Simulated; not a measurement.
# Ag2Ge2As: from the start to rest, part 2 of 2

The start is Ag2Ge2As, a structure type of another compound, with these elements put in. Where does it settle when we relax cell and atoms, and what is it like there?

DFT, r2SCAN, no spin polarisation, plane waves, PAW. Relaxing cell and atoms.

## 7. What came out

This closing draws on all 2 parts.

| quantity | value |
| --- | --- |
| moves | 6 |
| energy gained | 104.1 meV/atom |
| largest move | 0.22 Å (Ge) |
| space group (0.01 Å), before / after | I4/mmm / I4/mmm |
| cell | a = 4.091 Å, b = 4.091 Å, c = 6.538 Å, α = 71.77°, β = 71.77°, γ = 90.00° |
| volume | 19.62 Å³/atom (+1.2 %) |
| pressure at the end | 0.00 GPa |
| formation energy (elements from separate runs) | 0.45 eV/atom |
| character | metal |
| density of states, mean within 0.25 eV of the Fermi level | 1.8 per eV per cell |
| Bader charges | Ge +0.10, Ag +0.03, As -0.26 e |

**Reading.** The volume grew by 1.2 %, and the largest move of an atom is 0.22 Å apart from the change of the cell; the energy fell by 104.1 meV per atom. The shape changed more than that tells: the edges moved by -6, -6, +10 %. With 16 symmetry operations imposed, the end may be a saddle point towards distortions that break them. The cell is metallic; within 0.25 eV of the Fermi level the density of states averages 1.8 per eV per cell, mostly As p (39 %) and Ge p (31 %). Set against separate runs on the elements (Ge diamond, Ag fcc, As grey arsenic (A7)), it forms at 0.45 eV per atom, so at this geometry it is not bound against them. By Bader's partition Ge gives up most (+0.10 e) and As takes most (-0.26 e).

The run behind this (5 atoms in its input) took 2.4 min (wall time) on 2 threads of Arm Neoverse V1, with a peak memory of 0.71 GiB. Launch command: `dft run input.yaml --threads 2 --pin off --max-ram 2560MiB --backend cpu --events-out ev --progress --plain --runs-dir out`. The host was shared with other jobs. The program was a development build.
